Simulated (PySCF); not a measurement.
**One shape, several levels: C3H4F4O (2,2,3,3-tetrafluoro-1-propanol)**

Aim: a comparison of 6 runs (M06-2X/6-31G*, PBE/6-31G*, PBE0/6-31G*, SVWN5/6-31G*, TPSS/6-31G*, wB97X/6-31G*) of C3H4F4O (2,2,3,3-tetrafluoro-1-propanol). 

The calculation is run with PySCF 2.14.0.

## Step 1: The system as given

C3H4F4O: 12 atoms, total charge 0, spin state singlet. SMILES: `OCC(F)(F)C(F)F`. The coordinates come from a PBE0-D4/def2-TZVP relaxation. This is one conformer, not always the lowest.

Bond lengths: O1–C2 1.401 Å, C2–C3 1.515 Å, C3–F4 1.348 Å, C3–F5 1.362 Å, C3–C6 1.530 Å, C6–F7 1.351 Å, C6–F8 1.345 Å, O1–H9 0.962 Å, C2–H10 1.097 Å, C2–H11 1.090 Å, C6–H12 1.093 Å. Some angles: O1–C2–C3 111.4°, C2–C3–F4 109.5°, C2–C3–F5 109.0°, C2–C3–C6 113.9°, F4–C3–F5 107.7°, F4–C3–C6 109.5°, F5–C3–C6 107.0°, C3–C6–F7 108.8°, C3–C6–F8 109.8°, F7–C6–F8 108.4°.

## Step 2: A single-point energy at M06-2X/6-31G(d) (spherical functions) (run 1)

Contents of run.py:

```python
# 2,2,3,3-tetrafluoro-1-propanol
from pyscf import gto, dft

mol = gto.Mole()
mol.atom = '''
O      0.414606     3.293301    -1.293064
C      1.795391     1.072665    -0.878005
C      0.434354    -0.682985     0.929008
F      1.878407    -2.734925     1.370410
F      0.088704     0.530276     3.173455
C     -2.175547    -1.519793     0.009335
F     -1.905468    -2.771019    -2.198923
F     -3.217599    -3.100474     1.704155
H      0.414285     4.265395     0.242150
H      3.678673     1.424135    -0.087778
H      2.014599     0.120640    -2.692331
H     -3.420404     0.102782    -0.278451
'''
mol.max_memory = 1860
mol.unit = 'bohr'
mol.verbose = 3
mol.basis = '6-31g*'
mol.build()

myscf = dft.RKS(mol, xc='m06-2x')
myscf.grids.level = 5
myscf.conv_tol = 1e-10
myscf.kernel()
if not myscf.converged:
    myscf = myscf.newton().run(myscf.mo_coeff, myscf.mo_occ)

etot = myscf.e_tot
print('E = %.10f Eh' % etot)
```

Started as:

```bash
$ OMP_NUM_THREADS=1 python run.py
```

Output:

```text
converged SCF energy = -591.078155234075
E = -591.0781552341 Eh
```

It took 1.8 min on 1 thread of Arm Neoverse V1, shared host; peak memory 0.7 GiB.

## Step 3: A single-point energy at PBE/6-31G(d) (spherical functions) (run 2)

Contents of calc.py:

```python
# 2,2,3,3-tetrafluoro-1-propanol
from pyscf import gto, dft

mol = gto.M(
    atom='''
O    0.219400   1.742740  -0.684260
C    0.950080   0.567630  -0.464620
C    0.229850  -0.361420   0.491610
F    0.994010  -1.447260   0.725190
F    0.046940   0.280610   1.679320
C   -1.151250  -0.804240   0.004940
F   -1.008330  -1.466360  -1.163620
F   -1.702680  -1.640700   0.901800
H    0.219230   2.257150   0.128140
H    1.946670   0.753620  -0.046450
H    1.066080   0.063840  -1.424720
H   -1.810000   0.054390  -0.147350
''',
    spin=0,
    max_memory=1860,
    basis='6-31g*',
    verbose=3,
)

ks = dft.RKS(mol)
ks.xc = 'pbe'
ks.conv_tol = 1e-10
ks.grids.level = 5
ks.kernel()
if not ks.converged:
    ks = ks.newton().run(ks.mo_coeff, ks.mo_occ)

energy = ks.e_tot
print('E = %.10f Eh' % energy)
```

Started as:

```bash
$ OMP_NUM_THREADS=1 python calc.py
```

Output:

```text
converged SCF energy = -590.680886259849
E = -590.6808862598 Eh
```

Run time: 55 s. Hardware: 1 thread of Arm Neoverse V1, shared host; peak memory 0.69 GiB.

Runs 3 to 4 aren't shown in full; the table further down has their settings and results.

## Step 4: A single-point energy at TPSS/6-31G(d) (spherical functions) (run 5)

Contents of mol.xyz:

```xyz
12
C3H4F4O
O      0.219400     1.742740    -0.684260
C      0.950080     0.567630    -0.464620
C      0.229850    -0.361420     0.491610
F      0.994010    -1.447260     0.725190
F      0.046940     0.280610     1.679320
C     -1.151250    -0.804240     0.004940
F     -1.008330    -1.466360    -1.163620
F     -1.702680    -1.640700     0.901800
H      0.219230     2.257150     0.128140
H      1.946670     0.753620    -0.046450
H      1.066080     0.063840    -1.424720
H     -1.810000     0.054390    -0.147350
```

Contents of job.py:

```python
# 2,2,3,3-tetrafluoro-1-propanol
from pyscf import gto, dft

molecule = gto.M(
    atom='mol.xyz',
    charge=0,
    verbose=4,
    spin=0,
    max_memory=1860,
    basis='6-31g*',
)

mf = dft.RKS(molecule, xc='tpss')
mf.grids.level = 5
mf.conv_tol = 1e-10
mf.kernel()
if not mf.converged:
    mf = mf.newton().run(mf.mo_coeff, mf.mo_occ)

energy = mf.e_tot
print('Final energy', energy)
```

Started as:

```bash
$ OMP_NUM_THREADS=1 python job.py
```

Output:

```text
PySCF version 2.14.0

[... 83 lines left out ...]
converged SCF energy = -591.333417529028
Final energy -591.3334175290281
```

Wall time 1.8 min (1 thread of Arm Neoverse V1, shared host); peak memory 0.71 GiB.

## Step 5: The energy at wB97X/6-31G(d) (spherical functions) (run 6)

Contents of calc.py:

```python
# 2,2,3,3-tetrafluoro-1-propanol
from pyscf import gto, dft

mol = gto.M(
    atom='''
O      0.219400     1.742740    -0.684260
C      0.950080     0.567630    -0.464620
C      0.229850    -0.361420     0.491610
F      0.994010    -1.447260     0.725190
F      0.046940     0.280610     1.679320
C     -1.151250    -0.804240     0.004940
F     -1.008330    -1.466360    -1.163620
F     -1.702680    -1.640700     0.901800
H      0.219230     2.257150     0.128140
H      1.946670     0.753620    -0.046450
H      1.066080     0.063840    -1.424720
H     -1.810000     0.054390    -0.147350
''',
    basis='6-31g*',
    verbose=3,
    max_memory=1860,
)

ks = dft.RKS(mol, xc='wb97x')
ks.conv_tol = 1e-10
ks.grids.level = 5
ks.kernel()
if not ks.converged:
    ks = ks.newton().run(ks.mo_coeff, ks.mo_occ)

e_final = ks.e_tot
print('Final energy', e_final)
```

Started as:

```bash
$ OMP_NUM_THREADS=1 python calc.py
```

Output:

```text
converged SCF energy = -591.162463616894
Final energy -591.1624636168935
```

It took 83 s on 1 thread of Arm Neoverse V1, shared host; peak memory 0.69 GiB.

## Step 6: Overview of the runs

| run | level | energy (Eh) | dipole moment (D) | HOMO energy (eV) | LUMO energy (eV) | wall time |
| --- | --- | --- | --- | --- | --- | --- |
| 1 | M06-2X/6-31G* (spherical functions) | -591.078155 | 2.13 | -10.02 | 2.82 | 1.8 min |
| 2 | PBE/6-31G* (spherical functions) | -590.680886 | 1.88 | -6.43 | 0.86 | 55 s |
| 3 | PBE0/6-31G* (spherical functions) | -590.702009 | 2.06 | -8.32 | 1.92 | 53 s |
| 4 | SVWN5/6-31G* (spherical functions) | -587.161538 | 1.96 | -6.58 | 0.60 | 34 s |
| 5 | TPSS/6-31G* (spherical functions) | -591.333418 | 1.94 | -6.62 | 1.10 | 1.8 min |
| 6 | wB97X/6-31G* (spherical functions) | -591.162464 | 2.08 | -10.81 | 4.31 | 83 s |

## Step 7: What came out

```
            quantity          value
 run 6: total energy  -591.16246 Eh
run 6: dipole moment         2.08 D
  run 6: HOMO energy      -10.81 eV
  run 6: LUMO energy        4.31 eV
run 6: HOMO–LUMO gap       15.13 eV
```

The dipole moment (its size) runs from 1.88 D (PBE/6-31G*) to 2.13 D (M06-2X/6-31G*). The HOMO–LUMO gap runs from 7.18 eV (SVWN5/6-31G*) to 15.13 eV (wB97X/6-31G*). Totals of different functionals can't be ranked against each other. All runs together took 7.4 min, the longest 1.8 min.
